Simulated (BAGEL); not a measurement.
**HF/3-21G (density fitting with qzvpp-jkfit) run of BOF (SMILES O=BF)**

What is the electronic atomisation energy of BOF at HF/3-21G (density fitting with qzvpp-jkfit)? 

Program for the calculation: BAGEL 1.2.2.

10 further runs of the same task are left out: 10 set aside as unsound or not needed.

### 1 The system as given

BOF: 3 atoms, total charge 0, spin state singlet. As SMILES, `O=BF`. The coordinates come from a PBE0-D4/def2-TZVP relaxation.

Bond lengths: O1–B2 1.206 Å, B2–F3 1.282 Å. Angles: O1–B2–F3 180.0°.

### 2 The energy at HF/3-21G (density fitting with qzvpp-jkfit)

Input file input.json:

```json
{ "bagel" : [

{
  "title" : "molecule",
  "basis" : "3-21g",
  "df_basis" : "qzvpp-jkfit",
  "angstrom" : true,
  "geometry" : [
    { "atom" : "O", "xyz" : [    0.983100,   -0.565100,    0.479900 ] },
    { "atom" : "B", "xyz" : [    0.020300,   -0.011600,    0.009900 ] },
    { "atom" : "F", "xyz" : [   -1.003400,    0.576800,   -0.489800 ] }
  ]
},
{ "title" : "hf" },
{ "title" : "print", "file" : "orbitals.molden", "orbitals" : true }

]}
```

Started as:

```bash
BAGEL_NUM_THREADS=1 BAGEL input.json > input.out
```

The log of the run:

```text
* using 1 threads per process

  ===============================================================
  ===============================================================

  *** Geometry ***

  { "atom" : "O", "xyz" : [      1.857790,     -1.067884,      0.906880 ] },
  { "atom" : "B", "xyz" : [      0.038361,     -0.021921,      0.018708 ] },
  { "atom" : "F", "xyz" : [     -1.896151,      1.089994,     -0.925588 ] },

  Number of auxiliary basis functions:      229

  Since a DF basis is specified, we compute 2- and 3-index integrals:
    o Being stored without compression. Storage requirement is 0.001 GB

  Number of basis functions:       27
  Number of electrons      :       22

    * METHOD: MOLECULE                             0.03

  *** RHF ***

  === Nuclear Repulsion ===
    51.4389501297

      * DIIS with orbital gradients will be used.

  === RHF iteration (3-21g) ===
      0       -197.79195192          0.05940940           0.00
      1       -197.87547517          0.04953884           0.00
      2       -197.98063178          0.00440984           0.00
      3       -197.98184454          0.00174822           0.00
      4       -197.98217387          0.00041781           0.00
      5       -197.98220576          0.00006614           0.00
      6       -197.98220652          0.00001131           0.00
      7       -197.98220654          0.00000297           0.00
      8       -197.98220654          0.00000144           0.00
      9       -197.98220654          0.00000030           0.00
     10       -197.98220654          0.00000004           0.00
     11       -197.98220654          0.00000002           0.00
     12       -197.98220654          0.00000001           0.00
    * SCF iteration converged.

    * Permanent dipole moment:
           (    0.623659,    -0.358596,     0.304462) a.u.

    * METHOD: HF                                   0.07

    * METHOD: PRINT                                0.00

  ===============================================================
```

Run time: 0.24 s. Hardware: 1 thread of Arm Neoverse V1, shared host.

### 3 The B atom, same level

Input file hf.json:

```json
{ "bagel" : [

{
  "title" : "molecule",
  "basis" : "3-21g",
  "df_basis" : "qzvpp-jkfit",
  "angstrom" : "true",
  "geometry" : [
    { "atom" : "B", "xyz" : [    0.000000,    0.000000,    0.000000 ] }
  ]
},
{
  "title" : "uhf",
  "nopen" : 1
},
{
  "title" : "print",
  "file" : "orbitals.molden",
  "orbitals" : "true"
}

]}
```

Run the same way, it converges to -24.38978 Eh (log not shown).

### 4 The F atom

Input file job.json:

```json
{ "bagel" : [

{
  "title" : "molecule",
  "basis" : "3-21g",
  "df_basis" : "qzvpp-jkfit",
  "angstrom" : "true",
  "geometry" : [
    { "atom" : "F", "xyz" : [       0.000000,       0.000000,       0.000000 ] }
  ]
},

{ "title" : "uhf", "nopen" : 1 },

{ "title" : "print", "file" : "orbitals.molden", "orbitals" : "true" }

]}
```

Run the same way, it converges to -98.84494 Eh (log not shown).

### 5 The O atom, same level

Input file hf.json:

```json
{ "bagel": [

{
  "title": "molecule",
  "basis": "3-21g",
  "df_basis": "qzvpp-jkfit",
  "angstrom": true,
  "geometry": [
    { "atom": "O", "xyz": [    0.000000,    0.000000,    0.000000 ] }
  ]
},
{
  "title": "uhf",
  "charge": 0,
  "nopen": 2
},
{
  "title": "print",
  "file": "orbitals.molden",
  "orbitals": true
}

]}
```

Run the same way, it converges to -74.39351 Eh (log not shown).

### 6 Outcome

At HF/3-21G (density fitting with qzvpp-jkfit):

```
                     quantity          value
       molecule: total energy  -197.98221 Eh
      molecule: dipole moment         1.99 D
        molecule: HOMO energy      -13.96 eV
        molecule: LUMO energy        4.76 eV
      molecule: HOMO–LUMO gap       18.72 eV
         B atom: total energy   -24.38978 Eh
        B atom: dipole moment         0.00 D
                 B atom: ⟨S²⟩          0.750
         F atom: total energy   -98.84494 Eh
        F atom: dipole moment         0.00 D
                 F atom: ⟨S²⟩          0.750
         O atom: total energy   -74.39351 Eh
        O atom: dipole moment         0.00 D
                 O atom: ⟨S²⟩          2.001
electronic atomisation energy       9.632 eV
```

**Reading.** Taking the molecule apart into free atoms costs 9.63 eV (222 kcal/mol), before zero-point energy and without spin-orbit coupling. Hartree–Fock lacks the correlation of the bonding pairs, which as a rule makes this value much too low; in minimal bases other errors can mask that. The basis has no polarisation functions, which makes bonds too weak.
